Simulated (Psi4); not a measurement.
# TiO2 (titanium dioxide): wB97M-V/aug-cc-pVDZ

What is the vertical singlet–triplet gap of TiO2 (titanium dioxide) at wB97M-V/aug-cc-pVDZ? 

The results are computed with Psi4 1.11.

## (1) The system as given

The species is TiO2 (3 atoms), meant as a singlet with charge 0. SMILES: `[O]=[Ti]=[O]`. Geometry: relaxed at PBE0-D4/def2-TZVP.

Bond lengths: O1–Ti2 1.628 Å, Ti2–O3 1.628 Å. Angles: O1–Ti2–O3 111.8°.

## (2) The energy at wB97M-V/aug-cc-pVDZ

o2ti.xyz reads:

```xyz
3
O2Ti
O      0.921000     0.928800     0.444600
Ti     0.135000    -0.492000     0.331600
O     -1.056100    -0.436800    -0.776200
```

calc.py reads:

```python
import psi4

psi4.set_memory('1600 MB')
psi4.set_num_threads(1)
psi4.set_output_file('run.log', False)

with open('o2ti.xyz') as f:
    atoms = ''.join(f.readlines()[2:])
mol = psi4.geometry('0 1\n' + atoms + 'symmetry c1\nno_reorient\nno_com')

options = {'basis': 'aug-cc-pVDZ', 'puream': True, 'e_convergence': 1e-09, 'd_convergence': 1e-08, 'scf_type': 'pk', 'dft_radial_points': 99, 'dft_spherical_points': 590}
psi4.set_options(options)

e = psi4.energy('wb97m-v')
print(f'wb97m-v energy: {e:.10f} Eh')
for k, v in sorted(psi4.core.scalar_variables().items()):
    print(f'{k:45s} {v:18.10f}')
```

The run is started by

```console
$ python calc.py
```

run.log:

```text
[...]
  Running in c1 symmetry.
[...]
  Nuclear repulsion =  127.009919010096439
[...]
  Multiplicity = 1
[...]
  Nalpha       = 19
  Nbeta        = 19
[...]
    Number of basis functions: 105
[...]
   @RKS iter   1:  -999.03058376723629   -5.30012e-01   1.34488e-02 DIIS/ADIIS
[...]
   @RKS iter  15:  -999.89288178794004   -1.58025e-11   8.74248e-09 DIIS
[...]
    Orbital Energies [Eh]
    ---------------------
    Doubly Occupied:
       1A   -179.321714     2A    -20.127701     3A    -19.312884
       4A    -19.312866     5A    -16.768365     6A    -16.767466
       7A    -16.764367     8A     -2.527486     9A     -1.638816
      10A     -1.633783    11A     -1.622699    12A     -0.983549
      13A     -0.966775    14A     -0.452453    15A     -0.436286
      16A     -0.423883    17A     -0.405092    18A     -0.393894
      19A     -0.357019
[...]
  @RKS Final Energy:  -999.89288178794004
   => Energetics <=
    Nuclear Repulsion Energy =            127.0099190100964393
    One-Electron Energy =               -1624.9549659992032957
    Two-Electron Energy =                 543.4216605618789799
    DFT Exchange-Correlation Energy =     -45.5270123894140966
    Empirical Dispersion Energy =           0.0000000000000000
    VV10 Nonlocal Energy =                  0.1575170287018912
    Total Energy =                       -999.8928817879400412
[...]
 Multipole Moments:
 ------------------------------------------------------------------------------------
     Multipole            Electronic (a.u.)      Nuclear  (a.u.)        Total (a.u.)
 ------------------------------------------------------------------------------------
 L = 1.  Multiply by 2.5417464519 to convert [e a0] to [Debye]
 Dipole X            :         -2.9703157            3.5700706            0.5997549
 Dipole Y            :         10.8307078          -13.0164336           -2.1857257
 Dipole Z            :         -7.2998439            8.7728646            1.4730207
 Magnitude           :                                                    2.7031265
[...]
```

The script printed:

```text
wb97m-v energy: -999.8928817879 Eh
CURRENT ENERGY                                   -999.8928817879
CURRENT REFERENCE ENERGY                         -999.8928817879
DD SOLVATION ENERGY                                 0.0000000000
DFT FUNCTIONAL TOTAL ENERGY                      -999.8928817879
DFT TOTAL ENERGY                                 -999.8928817879
DFT VV10 ENERGY                                     0.1575170287
DFT XC ENERGY                                     -45.5270123894
GRID ELECTRONS ALPHA                               19.0000000830
GRID ELECTRONS BETA                                19.0000000830
GRID ELECTRONS TOTAL                               38.0000001660
NUCLEAR REPULSION ENERGY                          127.0099190101
ONE-ELECTRON ENERGY                             -1624.9549659992
PCM POLARIZATION ENERGY                             0.0000000000
PE ENERGY                                           0.0000000000
SCF ITERATION ENERGY                             -999.8928817879
SCF ITERATIONS                                     15.0000000000
SCF TOTAL ENERGY                                 -999.8928817879
TWO-ELECTRON ENERGY                               543.4216605619
XC GRID RADIAL POINTS                              99.0000000000
XC GRID SPHERICAL POINTS                          590.0000000000
XC GRID TOTAL POINTS                           172292.0000000000
```

Wall time 3.7 min (1 thread of Intel Xeon Platinum 8488C (Sapphire Rapids), shared host); peak memory 1.8 GiB.

## (3) The triplet at the same level

o2ti.json reads:

```json
{
 "schema_name": "qcschema_input",
 "schema_version": 1,
 "molecule": {
  "schema_name": "qcschema_molecule",
  "schema_version": 2,
  "symbols": ["O", "Ti", "O"],
  "geometry": [1.74043776, 1.75517762, 0.84017224, 0.25511303, -0.92974525, 0.62663318, -1.99573976, -0.82543237, -1.46680542],
  "molecular_charge": 0,
  "molecular_multiplicity": 3,
  "fix_symmetry": "c1"
 },
 "driver": "energy",
 "model": {
  "method": "wb97m-v",
  "basis": "aug-cc-pVDZ"
 },
 "keywords": {
  "reference": "uks",
  "puream": true,
  "e_convergence": 1e-09,
  "d_convergence": 1e-08,
  "scf_type": "pk",
  "dft_radial_points": 99,
  "dft_spherical_points": 590,
  "maxiter": 100
 }
}
```

The run is started by

```console
$ psi4 --qcschema o2ti.json -n 1 --memory 1600MB
```

stdout:

```text
[...]
  Running in c1 symmetry.
[...]
  Nuclear repulsion =  127.009919192192925
[...]
  Multiplicity = 3
[...]
  Nalpha       = 20
  Nbeta        = 18
[...]
    Number of basis functions: 105
[...]
   @UKS iter   1:  -999.42747022599553   -9.26898e-01   8.76120e-03 DIIS/ADIIS
[...]
   @UKS iter  22:  -999.79768376762081   -9.89075e-12   6.10539e-09 DIIS
[...]
   @S^2 Observed:                2.038204779E+00
[...]
    Orbital Energies [Eh]
    ---------------------
    Alpha Occupied:
       1A   -179.310168     2A    -20.121069     3A    -19.383451
       4A    -19.383381     5A    -16.761795     6A    -16.759940
       7A    -16.756268     8A     -2.529346     9A     -1.650317
      10A     -1.635994    11A     -1.619104    12A     -1.054768
      13A     -1.037105    14A     -0.530628    15A     -0.487465
      16A     -0.471492    17A     -0.458141    18A     -0.456505
      19A     -0.454942    20A     -0.272609
    Alpha Virtual:
      21A     -0.022736    22A     -0.005516    23A      0.014335
      24A      0.018300    25A      0.022862    26A      0.027575
[...]
  @UKS Final Energy:  -999.79768376762081
   => Energetics <=
    Nuclear Repulsion Energy =            127.0099191921929247
    One-Electron Energy =               -1624.0712991461628008
    Two-Electron Energy =                 542.5908359964573719
    DFT Exchange-Correlation Energy =     -45.4840904559474737
    Empirical Dispersion Energy =           0.0000000000000000
    VV10 Nonlocal Energy =                  0.1569506458391567
    Total Energy =                       -999.7976837676208106
[...]
 Multipole Moments:
 ------------------------------------------------------------------------------------
     Multipole            Electronic (a.u.)      Nuclear  (a.u.)        Total (a.u.)
 ------------------------------------------------------------------------------------
 L = 1.  Multiply by 2.5417464519 to convert [e a0] to [Debye]
 Dipole X            :          1.6533756           -0.7262448            0.9271308
 Dipole Y            :         -2.6378750            1.1590460           -1.4788290
 Dipole Z            :         -0.0000000            0.0000000           -0.0000000
 Magnitude           :                                                    1.7454245
[...]
```

The result, in JSON:

```text
{
 "driver": "energy",
 "model": {
  "method": "wb97m-v",
  "basis": "aug-cc-pVDZ"
 },
 "success": true,
 "return_result": -999.7976837676208,
 "properties": {
  "calcinfo_nbasis": 105,
  "calcinfo_nmo": 105,
  "calcinfo_nalpha": 20,
  "calcinfo_nbeta": 18,
  "calcinfo_natom": 3,
  "nuclear_repulsion_energy": 127.00991919219292,
  "return_energy": -999.7976837676208,
  "scf_one_electron_energy": -1624.0712991461628,
  "scf_two_electron_energy": 542.5908359964574,
  "scf_vv10_energy": 0.15695064583915666,
  "scf_xc_energy": -45.484090455947474,
  "scf_dipole_moment": [0.9271307704986282, -1.4788290436480942, -2.247116075086672e-08],
  "scf_total_energy": -999.7976837676208,
  "scf_iterations": 22
 }
}
```

It took 4.6 min on 1 thread of Intel Xeon Platinum 8488C (Sapphire Rapids), shared host; peak memory 1.8 GiB.

## (4) Results

Level: wB97M-V/aug-cc-pVDZ.

| quantity | value |
| --- | --- |
| singlet: total energy | -999.89288 Eh |
| singlet: dipole moment | 6.87 D |
| singlet: HOMO energy | -9.71 eV |
| singlet: LUMO energy | -1.73 eV |
| singlet: HOMO–LUMO gap | 7.98 eV |
| triplet: total energy | -999.79768 Eh |
| triplet: dipole moment | 4.44 D |
| triplet: HOMO energy (highest over α and β) | -7.42 eV |
| triplet: LUMO energy (lowest over α and β) | -3.31 eV |
| triplet: ⟨S²⟩ | 2.038 |
| vertical energy of the triplet above the singlet | 2.590 eV |

In words: At this shape the triplet lies 2.59 eV (60 kcal/mol) above the singlet.
